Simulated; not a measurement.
**CoSi (CsCl type): how the settings move a single-point run**

Aim: see which settings change the result for CoSi (CsCl type), by how much, and at what cost.

Program: an electronic-structure code. Level of theory: reference: DFT, r2SCAN, all-electron LAPW, scalar-relativistic. These are calculated values, not measurements.

### Step 1. The starting structure

Symmetry: Pm-3m, No. 221, cubic system. The conventional cell has a = 2.543 Å, b = 2.543 Å, c = 2.543 Å, α = 90.00°, β = 90.00°, γ = 90.00°. Around Co (site symmetry m-3m) lie 8 Si at 2.20 Å. Si (site symmetry m-3m) has 8 Co at 2.20 Å as nearest neighbours.

As a file:

```cif
data_structure
_symmetry_space_group_name_H-M 'P 1'
_symmetry_Int_Tables_number 1
_cell_length_a 2.5429
_cell_length_b 2.5429
_cell_length_c 2.5429
_cell_angle_alpha 90.000
_cell_angle_beta 90.000
_cell_angle_gamma 90.000
_cell_volume 16.44
loop_
_atom_site_label
_atom_site_type_symbol
_atom_site_fract_x
_atom_site_fract_y
_atom_site_fract_z
_atom_site_occupancy
Co1 Co 0.00000 0.00000 0.00000 1
Si1 Si 0.50000 0.50000 0.50000 1
```

### Step 2. Baseline

The input, input.yaml:

```yaml
crystal:
  lattice:
    - [2.5429412058, 0.0, 0.0]
    - [0.0, 2.5429412058, 0.0]
    - [0.0, 0.0, 2.5429412058]
  atoms:
    - { symbol: Co, position: [0.0, 0.0, 0.0], spin: 1.7 }
    - { symbol: Si, position: [0.5, 0.5, 0.5] }
magnetization:
  spin_polarized: true
kpoints:
  mp_grid: { grid: [14, 14, 14] }
scf:
  occupations: { method: fermi_dirac, width: 0.05 }
hamiltonian:
  xc: r2scan
  pseudopotentials: { kind: all_electron, lapw: { basis_error: 0.001 } }
output:
  forces: true
  stress: true
  eigenvalues: true
  populations: true
```

Command:

```sh
> dft run input.yaml --threads 1 --pin off --max-ram 3072MiB --backend cpu --events-out ev --progress --plain --runs-dir out
```

Excerpt of the output:

```text
[...]
Basis set: ecut = 340.7722664418093 eV, 251 PW (Γ), exchange–correlation at level 3
[...]
Magnetic group: BNS 221.92 (UNI 1594), of the structure as read, at distance tolerance 2.5e-5 Å
k-points: 120 of 2744
[...]
SCF iter   1: F=—  HF=-45818.908823 eV  |F-HF|=—  |Δ(HF+E_count)|=         —  Δρ=4.87e-2 (↑3.08e-2 ↓4.87e-2)  dr2=4.11e-1  dr2_τ=2.71e-1  dr2_m=1.69e-1  M=0.806 μB ∫|m|=1.029 μB  β_m=0.57  ethr=1.42e-3  ⟨swp⟩=2.1  Hψ=33426  notcnv=0
[...]
preconditioner: auto → none  [metal: Δε(μ)=0.032 eV  Ē_g=14.235 eV  σ=0.050 eV  W_gap=0.16  n_scr=6 (ndim 8)  ℏωp=33.0 eV  f_vac=0.000  D(μ)=0.71/eV (n_scr^D=6)  sad-step TF]
SCF iter   2: F=—  HF=-45819.208292 eV  |F-HF|=—  |Δ(HF+E_count)|=   2.99e-1  Δρ=3.11e-2 (↑1.79e-2 ↓3.11e-2)  dr2=2.36e-1  dr2_τ=1.11e-1  dr2_m=5.11e-2  M=0.743 μB ∫|m|=0.905 μB  β_m=0.94  ethr=1.42e-3  ⟨swp⟩=2.0  Hψ=13680  notcnv=0  κ⁻¹=1.0e0(r=1)
[...]
SCF iter  13: F=—  HF=-45819.325479 eV  |F-HF|=—  |Δ(HF+E_count)|=   3.57e-8  Δρ=6.06e-7 (↑6.06e-7 ↓5.21e-7)  dr2=6.04e-11  dr2_τ=4.55e-12  dr2_m=1.49e-11  M=0.606 μB ∫|m|=0.659 μB  β_m=1.00  ethr=9.98e-12  ⟨swp⟩=3.0  Hψ=13936  notcnv=0  κ⁻¹=3.5e-8(r=8)
SCF iter  14: F=-45819.325479 eV  HF=-45819.325479 eV  |F-HF|=4.32e-9  |Δ(HF+E_count)|=  3.71e-10  Δρ=1.48e-6 (↑9.23e-7 ↓1.48e-6)  dr2=7.63e-10  dr2_τ=1.68e-9  dr2_m=3.20e-11  M=0.606 μB ∫|m|=0.659 μB  ethr=1.49e-12 (applied; sched 1.00e-12)  ⟨swp⟩=3.0  Hψ=138
[...]
SCF converged after 14 iterations
Magnetization: 0.6058 μB (14.8029 up, 14.1971 down)
[...]
Free energy (F): -45819.325479 eV
[...]
E sigma→0 (E₀):  -45819.320299 eV
[...]
Fermi energy:    25.694589 eV
[...]
  P = ⅓ Tr σ = 97.8734 GPa (978.734 kbar)
[...]
```

Run time: 74 s. Hardware: 1 thread of Arm Neoverse V1, shared host; peak memory 0.72 GiB.

### Step 3. Again, with xc pbe, accuracy high

Changes to input.yaml since step 2:

```diff
@@ -15,3 +15,3 @@
 hamiltonian:
-  xc: r2scan
+  xc: pbe
   pseudopotentials: { kind: all_electron, lapw: { basis_error: 0.001 } }
@@ -22 +22,2 @@
   populations: true
+accuracy: high
```

Command:

```sh
> dft run input.yaml --threads 1 --pin off --max-ram 3072MiB --backend cpu --events-out ev --progress --plain --runs-dir out
```

Standard output (excerpt; [...] marks lines left out):

```text
Co: projections on atomic orbitals take those of the free atom 1s2 2s2 2p6 3s2 3p6 3d7 4s2, of charge +0.00 (hamiltonian.pseudopotentials.projection_atoms)
Si: projections on atomic orbitals take those of the free atom 1s2 2s2 2p6 3s2 3p2, of charge +0.00 (hamiltonian.pseudopotentials.projection_atoms)
LAPW: plane waves up to 9.457 Å⁻¹, error target 1.0e-3 eV per atom; small_component_spin mean_spin; Si in spheres of 1.010 Å, 12 of its electrons in bands, Dirac shells []; Co in spheres of 1.192 Å, 17 of its electrons in bands, Dirac shells []
[...]
Pseudopotentials: kind: all_electron
Pseudopotential: Co, LAPW, valence charge 17, Koelling and Harmon's equation, gaussian nucleus
Pseudopotential: Si, LAPW, valence charge 12, Koelling and Harmon's equation, gaussian nucleus
Functional definition: PBE
[...]
Crystal: 2 atoms, lattice volume = 16.444 Å³
Basis set: ecut = 340.7722664418093 eV, 251 PW (Γ), exchange–correlation at level 2
Bands: 20, of which v1, the nominal top of the filled ones, is band 15 counted from 1 (14 counted from 0)
Symmetry: 48 space group operations
Space group: Pm-3m (ITA 221), of the structure as read, at distance tolerance 2.5e-5 Å
Magnetic group: BNS 221.92 (UNI 1594), of the structure as read, at distance tolerance 2.5e-5 Å
k-points: 120 of 2744
[...]
Starting moments: Σ|m| = 1.7 μB on 1 of 2 sites
[...]
SCF iter   1: F=—  HF=-45809.723730 eV  |F-HF|=—  |Δ(HF+E_count)|=         —  Δρ=7.02e-2 (↑4.66e-2 ↓7.02e-2)  dr2=4.18e-1  dr2_m=4.55e-1  M=0.400 μB ∫|m|=0.430 μB  β_m=0.30  ethr=1.44e-3  ⟨swp⟩=2.0  Hψ=33478  notcnv=0
[...]
WARN: the starting moments were not kept: the SCF closed with an absolute magnetisation of 1.2e-5 μB, where they sum to 1.7 μB in size (1 site). That is at most 0.1 of that sum. Measured as dr2_m measures the in/out step, that magnetisation stands 4.2e-11 eV from none, at or under the [...]
SCF converged after 14 iterations
Magnetization: 0.0000 μB (14.5000 up, 14.5000 down)
Absolute magnetization: 0.0000 μB (∫|ρ↑−ρ↓|)
Spin contamination: 0.0000 ħ² per cell (⟨S²⟩ above its minimum at these occupations)
Per-site moments (μB) at R_I (Å): [(1.1669889083520957e-5, 1.1920816230348377), (2.588112968382461e-7, 1.0101700287020874)]
Free energy (F): -45809.347379 eV
[...]
E sigma→0 (E₀):  -45809.341258 eV
Entropy (-TS):   -0.012243 eV (-6.121 meV/atom)
Fermi energy:    25.438691 eV
[...]
--- Forces (eV/Å), atoms counted from 1 ---
  atom   1  Co     0.00000000    -0.00000000    -0.00000000
  atom   2  Si     0.00000000    -0.00000000    -0.00000000
[...]
--- Stress (GPa, compression-positive) ---
      105.524784       0.000000       0.000000
        0.000000     105.524784       0.000000
        0.000000       0.000000     105.524784
  P = ⅓ Tr σ = 105.5248 GPa (1055.248 kbar)
--- Band table (eV; the first three rows and the last of 240) ---
  k-point 0 ↑: bands = ["-109.6600", "-70.2698", "-65.6885", "-65.6885", "-65.6885", "-33.5692", "-33.5692", "-33.5692", "8.5905", "19.7883", "19.7883", "23.5854", "23.5854", "23.5854", "29.3530", "29.3530", "29.3530", "33.7939", "33.7939", "43.1078"]
[...]
--- Löwdin populations: 2 sites ---
  site symbol       q [e]    m [muB]
     0     Co     26.7109     0.0000
     1     Si     13.9727     0.0000
  spilling = 0.007718 (of n_electrons = 41.000000)
```

Wall time 61 s (1 thread of Arm Neoverse V1, shared host); peak memory 0.61 GiB.

After a change of functional the difference of the totals has no physical meaning; the pressure goes from 97.9 to 105.5 GPa and the absolute moment goes from 0.66 to 0.00 μB. The accuracy level changed too.

### Step 4. Comparison

```csv
run,ending,energy change,pressure (GPa),abs. moment (μB),force (eV/Å),cycles,time
reference,converged,-,97.9,0.66,0.00,14,74 s
"1: xc pbe, accuracy high",converged,not comparable,105.5,0.00,0.00,14,61 s
```

Residual by cycle in the longest SCF loop of each run; runs are numbered as in the table. The quantity is the density residual dr2, in eV.

```csv
cycle,reference,run 1
1,0.411,0.418
2,0.236,0.223
3,0.0439,0.099
5,0.00603,1.2e-4
6,5.6e-4,2.0e-5
7,3.2e-5,6.4e-6
8,9.8e-6,5.1e-7
9,1.6e-7,7.2e-8
10,1.1e-7,3.3e-8
12,3.5e-9,2.5e-10
13,6.0e-11,5.8e-11
14,7.6e-10,3.4e-12
```

**Reading.** After a change of functional the difference of the totals has no physical meaning; the pressure goes from 97.9 to 105.5 GPa and the absolute moment goes from 0.66 to 0.00 μB. The accuracy level changed too.
